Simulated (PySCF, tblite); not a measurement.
# C₅H₁₂OSeSi: geometry, infrared bands and NMR shifts

Aim: predict the infrared bands and NMR shifts of C₅H₁₂OSeSi (`COC[C@]1(C)C[SiH2][Se]1`).

The runs use tblite 0.8.0 and PySCF 2.14.0, with density-fitted response routines of our own; the level of theory stands in each step. All values are computed, except where a source is named. Atoms are numbered from 0 throughout.

## Step 1: The molecule as given

20 atoms, charge 0, multiplicity 1; geometry from: force field or distance geometry start.

Bonds of the start (Å): C0–O1 1.43, O1–C2 1.40, C2–C3 1.51, C3–C4 1.51, C3–C5 1.54, C5–Si6 1.85, Si6–Se7 2.28, Se7–C3 1.90, C0–H8 1.09, C0–H9 1.09, C0–H10 1.12, C2–H11 1.11, C2–H12 1.12, C4–H13 1.13, C4–H14 1.08, C4–H15 1.11, C5–H16 1.10, C5–H17 1.13, Si6–H18 1.47, Si6–H19 1.47.

## Step 2: Relaxing the molecule with GFN2-xTB

The job: settings as JSON, then the geometry in Å.

```
{"job": {"kind": "relax", "xc": "GFN2-xTB", "basis": "xTB"}, "charge": 0, "multiplicity": 1}
C      2.826400    -0.928700    -0.640200
O      1.406700    -0.855900    -0.747000
C      1.034300     0.299100    -0.039800
C     -0.460100     0.507400    -0.074400
C     -0.835400     1.756200     0.696500
C     -1.115800    -0.780700     0.460800
Si    -2.773900    -0.707500    -0.363900
Se    -1.352900     0.403300    -1.750500
H      3.197900    -1.815700    -1.159200
H      3.308700    -0.017000    -1.007200
H      3.109800    -1.032500     0.440800
H      1.328500     0.140300     1.016900
H      1.548200     1.188100    -0.482800
H     -0.053900     2.515500     0.396900
H     -0.726800     1.566700     1.756500
H     -1.825100     2.152700     0.404700
H     -1.088600    -0.834100     1.555200
H     -0.515000    -1.634700     0.028100
H     -3.782600     0.109600     0.328900
H     -3.235700    -2.021400    -0.823300
```

On the command line:

```bash
$ OMP_NUM_THREADS=1 python probes_run.py task.json out
```

The driver reads the jobs from task.json and runs them one after another.

The log of the run:

```text
step      E/eV     max force
  0    -701.41527    2.683
  1    -701.65350    1.575
  2    -701.76226    0.614
  3    -701.81062    0.429
  4    -701.83708    0.346
  5    -701.85115    0.391
  6    -701.86560    0.307
  7    -701.87910    0.353
  8    -701.89373    0.393
  9    -701.90914    0.342
 10    -701.92422    0.339
 11    -701.93755    0.334
 12    -701.94962    0.275
 13    -701.95926    0.225
 14    -701.96671    0.238
 15    -701.97378    0.216
 16    -701.98184    0.290
 17    -701.99033    0.281
 18    -701.99722    0.231
 19    -702.00188    0.203
 20    -702.00562    0.161
 21    -702.01029    0.208
 22    -702.01592    0.178
 23    -702.02132    0.213
 24    -702.02588    0.178
 25    -702.03013    0.192
 26    -702.03456    0.186
 27    -702.03870    0.166
 28    -702.04214    0.141
 29    -702.04528    0.169
 30    -702.04903    0.203
 31    -702.05366    0.182
 32    -702.05834    0.154
 33    -702.06229    0.126
 34    -702.06563    0.161
 35    -702.06877    0.160
 36    -702.07187    0.145
 37    -702.07483    0.125
 38    -702.07770    0.135
 39    -702.08075    0.150
 40    -702.08394    0.161
 41    -702.08649    0.134
 42    -702.08819    0.146
 43    -702.09013    0.118
 44    -702.09223    0.093
 45    -702.09387    0.110
 46    -702.09604    0.099
 47    -702.09778    0.113
 48    -702.09916    0.081
 49    -702.10008    0.064
 50    -702.10067    0.048
 51    -702.10120    0.060
 52    -702.10175    0.059
 53    -702.10232    0.062
 54    -702.10293    0.061
 55    -702.10361    0.067
 56    -702.10445    0.071
 57    -702.10547    0.077
 58    -702.10657    0.082
 59    -702.10762    0.083
 60    -702.10859    0.075
 61    -702.10955    0.081
 62    -702.11041    0.082
 63    -702.11105    0.055
 64    -702.11148    0.055
 65    -702.11187    0.053
 66    -702.11232    0.070
 67    -702.11283    0.068
 68    -702.11331    0.040
 69    -702.11367    0.037
 70    -702.11397    0.049
 71    -702.11430    0.055
 72    -702.11472    0.053
 73    -702.11523    0.057
 74    -702.11579    0.062
 75    -702.11643    0.076
 76    -702.11719    0.078
 77    -702.11800    0.063
 78    -702.11866    0.045
 79    -702.11904    0.062
 80    -702.11949    0.064
 81    -702.11992    0.053
 82    -702.12053    0.046
 83    -702.12083    0.040
 84    -702.12118    0.043
 85    -702.12148    0.043
 86    -702.12181    0.041
 87    -702.12212    0.036
 88    -702.12238    0.033
 89    -702.12261    0.038
 90    -702.12285    0.033
 91    -702.12305    0.030
 92    -702.12318    0.026
 93    -702.12331    0.021
 94    -702.12342    0.022
 95    -702.12353    0.022
 96    -702.12363    0.027
 97    -702.12377    0.030
 98    -702.12394    0.031
 99    -702.12415    0.028
100    -702.12435    0.036
101    -702.12452    0.037
102    -702.12469    0.035
103    -702.12489    0.037
104    -702.12513    0.035
105    -702.12541    0.042
106    -702.12560    0.049
107    -702.12590    0.079
108    -702.12633    0.055
109    -702.12701    0.043
110    -702.12857    0.094
111    -702.12937    0.177
112    -702.13146    0.122
113    -702.13415    0.095
114    -702.13484    0.366
115    -702.13990    0.106
116    -702.14257    0.103
117    -702.14369    0.282
118    -702.14788    0.111
119    -702.14996    0.115
120    -702.15496    0.202
121    -702.15911    0.110
122    -702.16232    0.137
123    -702.16518    0.115
124    -702.16817    0.121
125    -702.17200    0.156
126    -702.17564    0.122
127    -702.17820    0.126
128    -702.18009    0.107
129    -702.18220    0.069
130    -702.18376    0.062
131    -702.18438    0.056
132    -702.18503    0.056
133    -702.18539    0.041
134    -702.18571    0.035
135    -702.18597    0.031
136    -702.18621    0.027
137    -702.18640    0.024
138    -702.18658    0.025
139    -702.18674    0.028
140    -702.18693    0.030
141    -702.18718    0.038
142    -702.18754    0.050
143    -702.18804    0.061
144    -702.18864    0.059
145    -702.18927    0.044
146    -702.18981    0.039
147    -702.19022    0.045
148    -702.19056    0.050
149    -702.19084    0.041
150    -702.19105    0.034
151    -702.19123    0.035
152    -702.19143    0.035
153    -702.19161    0.034
154    -702.19174    0.025
155    -702.19183    0.020
156    -702.19188    0.017
157    -702.19193    0.019
158    -702.19197    0.015
159    -702.19200    0.012
160    -702.19202    0.012
161    -702.19203    0.007
```

Relaxation path: (not every step is listed)

| step | energy from step 0 (eV) | largest force (eV/Å) |
| --- | --- | --- |
| 0 | 0.0000 | 2.6833 |
| 1 | -0.2382 | 1.5745 |
| 2 | -0.3470 | 0.6135 |
| 3 | -0.3954 | 0.4291 |
| 4 | -0.4218 | 0.3465 |
| 5 | -0.4359 | 0.3908 |
| 6 | -0.4503 | 0.3069 |
| 7 | -0.4638 | 0.3533 |
| 8 | -0.4785 | 0.3932 |
| 22 | -0.6007 | 0.1781 |
| 36 | -0.6566 | 0.1454 |
| 50 | -0.6854 | 0.0483 |
| 64 | -0.6962 | 0.0552 |
| 78 | -0.7034 | 0.0453 |
| 92 | -0.7079 | 0.0260 |
| 106 | -0.7103 | 0.0495 |
| 120 | -0.7397 | 0.2019 |
| 134 | -0.7704 | 0.0351 |
| 148 | -0.7753 | 0.0496 |
| 156 | -0.7766 | 0.0172 |
| 157 | -0.7767 | 0.0194 |
| 158 | -0.7767 | 0.0153 |
| 159 | -0.7767 | 0.0121 |
| 160 | -0.7767 | 0.0118 |
| 161 | -0.7768 | 0.0071 |

Distances of close pairs at the start and the end, largest changes first:

| bond | before (Å) | after (Å) | change (Å) |
| --- | --- | --- | --- |
| C3–Se7 | 1.902 | 2.034 | +0.132 |
| C5–Si6 | 1.853 | 1.901 | +0.048 |
| C5–H17 | 1.130 | 1.088 | -0.042 |
| C4–H13 | 1.130 | 1.089 | -0.041 |
| C0–H10 | 1.122 | 1.097 | -0.025 |
| C0–O1 | 1.426 | 1.401 | -0.024 |
| C2–H12 | 1.118 | 1.101 | -0.017 |
| C4–H15 | 1.105 | 1.088 | -0.017 |

The final coordinates are the input of the step that follows.

## Step 3: Infrared spectrum with GFN2-xTB

The job: settings as JSON, then the geometry in Å.

```
{"job": {"kind": "ir", "xc": "GFN2-xTB", "basis": "xTB"}, "charge": 0, "multiplicity": 1}
C      2.273149    -1.220182    -1.024092
O      0.982942    -0.809046    -0.663034
C      0.950268     0.365920     0.104584
C     -0.506942     0.753002     0.289538
C     -0.650601     2.032831     1.084957
C     -1.305429    -0.437611     0.835752
Si    -1.865345    -1.178705    -0.823242
Se    -1.289599     0.904879    -1.581665
H      2.158782    -2.127533    -1.613973
H      2.779184    -0.455160    -1.625180
H      2.883526    -1.434105    -0.137550
H      1.426616     0.198624     1.086482
H      1.496126     1.174906    -0.405285
H     -0.085284     2.839262     0.619891
H     -0.280471     1.885013     2.099772
H     -1.696522     2.329244     1.133448
H     -2.158797    -0.081486     1.413215
H     -0.700179    -1.064216     1.487962
H     -3.313091    -1.380819    -0.903293
H     -1.103483    -2.284139    -1.381324
```

The log of the run:

```text
mode    cm-1     km/mol
  1      63.3      3.82
  2      82.1      4.88
  3      97.7      4.52
  4     158.5      0.13
  5     204.9      0.87
  6     214.9      1.30
  7     239.1      0.25
  8     281.7      2.26
  9     300.7      2.70
 10     317.7      1.95
 11     375.8     38.31
 12     414.4      1.30
 13     451.3      4.83
 14     494.7     25.54
 15     501.0      7.60
 16     523.5      1.61
 17     596.1    331.69
 18     757.4     78.28
 19     772.2    209.77
 20     779.7     87.41
 21     874.8      7.78
 22     952.9      3.24
 23     985.8      8.88
 24    1005.0     29.22
 25    1052.0     13.35
 26    1076.8     26.32
 27    1126.5     85.59
 28    1134.0      1.32
 29    1157.9      9.54
 30    1182.5     17.90
 31    1217.7     39.48
 32    1233.2     12.01
 33    1238.5      5.82
 34    1341.7      5.54
 35    1402.4      9.11
 36    1407.9      0.57
 37    1461.7      1.60
 38    1467.6      4.77
 39    1479.6      3.12
 40    1486.0      6.92
 41    1488.9      1.44
 42    1492.0      0.38
 43    2240.4    313.28
 44    2324.6    251.70
 45    2816.9     81.29
 46    2870.6     41.77
 47    2899.6     48.22
 48    2923.7     54.13
 49    2982.4     30.07
 50    2995.5     17.88
 51    2999.1     46.80
 52    3015.9     17.48
 53    3028.2     18.00
 54    3028.7     10.48
```

Which atoms move in the most intense modes:

| cm⁻¹ | km/mol | atoms |
| --- | --- | --- |
| 596 | 331.7 | H18 58 %, H19 33 % |
| 757 | 78.3 | C5 29 %, H19 26 %, H16 20 %, H18 12 % |
| 772 | 209.8 | H18 33 %, H19 22 %, H16 14 %, C5 12 % |
| 780 | 87.4 | C5 41 %, H17 27 %, Si6 20 % |
| 1126 | 85.6 | O1 48 %, C0 28 %, C2 12 % |
| 2240 | 313.3 | H18 97 % |
| 2325 | 251.7 | H19 97 % |
| 2817 | 81.3 | H11 82 %, H12 10 % |

## Step 4: Nuclear shieldings: PBE0/pcSseg-1

Same as in step 3 but for these lines:

```diff
@@ -1,2 +1,2 @@
-{"job": {"kind": "ir", "xc": "GFN2-xTB", "basis": "xTB"}, "charge": 0, "multiplicity": 1}
+{"job": {"kind": "nmr", "xc": "PBE0", "basis": "pcSseg-1"}, "charge": 0, "multiplicity": 1}
 C      2.273149    -1.220182    -1.024092
```

With the program's defaults for keys left out, this is: GIAO PBE0/pcSseg-1 NMR shielding, non-relativistic, gas phase.

The log of the run:

```text
coarse grid: 74488 points
cycle   1  E = -2962.9132052900  dE = -1.072e-01  |g| = 8.648e-01  |ddm| = 4.120e+00
cycle   2  E = -2962.8602894166  dE =  5.292e-02  |g| = 8.763e-01  |ddm| = 1.415e+00
cycle   3  E = -2962.9875659120  dE = -1.273e-01  |g| = 2.486e-01  |ddm| = 1.019e+00
cycle   4  E = -2962.9975101360  dE = -9.944e-03  |g| = 4.606e-02  |ddm| = 2.115e-01
cycle   5  E = -2962.9979085915  dE = -3.985e-04  |g| = 1.578e-02  |ddm| = 5.516e-02
cycle   6  E = -2962.9979605510  dE = -5.196e-05  |g| = 2.820e-03  |ddm| = 1.597e-02
cycle   7  E = -2962.9979612401  dE = -6.890e-07  |g| = 1.485e-03  |ddm| = 3.995e-03
final grid: 156712 points
cycle   8  E = -2962.9980380624  dE =  1.086e-06  |g| = 2.602e-03  |ddm| = 5.498e-03
cycle   9  E = -2962.9980343765  dE =  3.686e-06  |g| = 4.590e-03  |ddm| = 7.897e-03
cycle  10  E = -2962.9980398717  dE = -5.495e-06  |g| = 1.416e-04  |ddm| = 4.976e-03
cycle  11  E = -2962.9980398765  dE = -4.749e-09  |g| = 1.866e-05  |ddm| = 1.359e-04
cycle  12  E = -2962.9980398765  dE = -4.457e-11  |g| = 4.914e-06  |ddm| = 1.796e-05
converged SCF energy = -2962.9980398765

GIAO shielding tensors (ppm)
atom      isotropic    diamagn.    paramagn.     s11        s22        s33       span
  0 C      127.004     241.955    -114.951     95.481    101.137    184.393     88.912
  1 O      296.928     400.989    -104.061    260.346    298.977    331.460     71.114
  2 C       97.448     247.080    -149.632     75.763     90.934    125.649     49.886
  3 C      122.352     250.091    -127.739    100.081    116.933    150.042     49.961
  4 C      153.623     244.835     -91.212    135.970    138.951    185.948     49.979
  5 C      155.596     251.276     -95.680    127.840    149.341    189.608     61.768
  6 Si     395.728     878.791    -483.062    327.161    399.414    460.610    133.449
  7 Se    1686.593    3002.744   -1316.152   1070.993   1465.759   2523.027   1452.034
  8 H       27.598      28.522      -0.924     23.218     25.111     34.465     11.248
  9 H       28.178      28.449      -0.271     23.863     25.888     34.782     10.919
 10 H       28.179      28.414      -0.234     23.929     25.380     35.229     11.300
 11 H       28.347      32.798      -4.452     24.655     28.324     32.061      7.406
 12 H       28.452      32.942      -4.489     24.848     28.277     32.232      7.384
 13 H       30.349      30.089       0.260     26.260     27.644     37.143     10.882
 14 H       30.458      29.980       0.478     25.972     27.721     37.680     11.708
 15 H       29.541      30.377      -0.836     25.168     28.535     34.920      9.752
 16 H       29.488      32.143      -2.655     26.284     27.565     34.614      8.330
 17 H       30.243      31.861      -1.618     26.089     27.096     37.543     11.454
 18 H       26.607      28.538      -1.931     22.101     24.420     33.298     11.197
 19 H       26.587      29.404      -2.817     21.881     26.248     31.632      9.752
```

Run time: 56 s. Hardware: 1 thread of Arm Neoverse V2, shared host; peak memory 1.1 GiB.

Shifts follow as δ = σ(reference) − σ, with reference shieldings (ppm) from runs at the same level and on the same kind of geometry: ¹H TMS 31.72, ¹³C TMS 186.9, ²⁹Si TMS 349.2, ¹⁷O H2O 336.1, ⁷⁷Se Me2Se 1758. The references are single molecules in the gas phase, so shifts against H2O, NH3, PH3, H3PO4 or CFCl3 are not on the usual liquid scales and can be off by tens of ppm. Atoms listed in one row are averaged.

| atoms | environment | σ (ppm) | δ (ppm) |
| --- | --- | --- | --- |
| C2 | sp3 CH2 bonded to O | 97.4 | 89.5 |
| C3 | fully substituted sp3 carbon bonded to Se | 122.4 | 64.6 |
| C0 | methyl carbon bonded to O | 127.0 | 59.9 |
| C4 | methyl carbon | 153.6 | 33.3 |
| C5 | sp3 CH2 bonded to Si | 155.6 | 31.3 |
| H19 | hydrogen on a silicon bonded to C, Se, in a 4-membered ring | 26.59 | 5.13 |
| H18 | hydrogen on a silicon bonded to C, Se, in a 4-membered ring | 26.61 | 5.11 |
| H8, H9, H10 | hydrogen on a methyl carbon bonded to O | 27.98 | 3.73 |
| H11 | hydrogen on an sp3 CH2 bonded to O | 28.35 | 3.37 |
| H12 | hydrogen on an sp3 CH2 bonded to O | 28.45 | 3.26 |
| H16 | hydrogen on an sp3 CH2 bonded to Si | 29.49 | 2.23 |
| H13, H14, H15 | hydrogen on a methyl carbon | 30.12 | 1.60 |
| H17 | hydrogen on an sp3 CH2 bonded to Si | 30.24 | 1.47 |
| O1 | ether oxygen | 296.9 | 39.2 |
| Si6 | silicon bonded to C, Se, 2 H, in a 4-membered ring | 395.7 | -46.6 |
| Se7 | selenium bonded to C, Si, in a 4-membered ring | 1687 | 72 |

Charges from the same density, by scheme (e):

| atoms | Mulliken | IAO | Hirshfeld | ESP fit |
| --- | --- | --- | --- | --- |
| C0 | -0.01 | -0.20 | -0.04 | -0.37 |
| O1 | -0.53 | -0.38 | -0.11 | -0.14 |
| C2 | 0.25 | -0.05 | -0.01 | -0.18 |
| C3 | -0.67 | -0.01 | 0.02 | 0.33 |
| C4 | -0.10 | -0.42 | -0.12 | -0.57 |
| C5 | -0.35 | -0.54 | -0.17 | -0.72 |
| Si6 | 0.70 | 0.67 | 0.30 | 0.57 |
| Se7 | -0.29 | -0.19 | -0.10 | -0.30 |

Mayer bond orders: C0–O1 0.93, O1–C2 0.91, C2–C3 0.92, C3–C4 1.04, C3–C5 0.93, C5–Si6 0.92, Si6–Se7 0.94, Se7–C3 1.02.

Ring of atoms C3, C5, Si6, Se7: NICS(0) -3.7, NICS(1) -1.5, NICS(1)zz 2.4 ppm (means of both faces).

The two faces differ (NICS(1)zz 8.5 and -3.8 ppm).

## Step 5: Summary of results

```
                                                              quantity                                               value
                             strongest single infrared mode (GFN2-xTB)                                596 cm⁻¹, 332 km/mol
                                          zero-point energy (GFN2-xTB)                                       98.7 kcal/mol
                                ¹³C shifts against TMS (PBE0/pcSseg-1)                    89.5, 64.6, 59.9, 33.3, 31.3 ppm
¹H shifts against TMS (PBE0/pcSseg-1, means over atoms taken as alike)  5.13, 5.11, 3.73, 3.37, 3.26, 2.23, 1.60, 1.47 ppm
                                ¹⁷O shifts against H2O (PBE0/pcSseg-1)                                            39.2 ppm
                               ²⁹Si shifts against TMS (PBE0/pcSseg-1)                                           -46.6 ppm
                             ⁷⁷Se shifts against Me2Se (PBE0/pcSseg-1)                                              72 ppm
```

What this shows: The optimisation took 161 steps and gained 0.777 eV; among the close pairs (by a distance rule), C3–Se7 changed most, from 1.902 to 2.034 Å. All 54 modes are real, so the xTB geometry is a minimum. The strongest single mode, at 596 cm⁻¹, moves mainly H18 and H19. GFN2-xTB is a fitted tight-binding method: band positions and strengths are rough. Its intensities can rank the bands wrongly. At PBE0/pcSseg-1: The widest tensor belongs to Se7: span 1452 ppm, with a paramagnetic part of -1316 ppm. Spin-orbit coupling is left out, which matters for shieldings and couplings at and beside the heavy atoms.
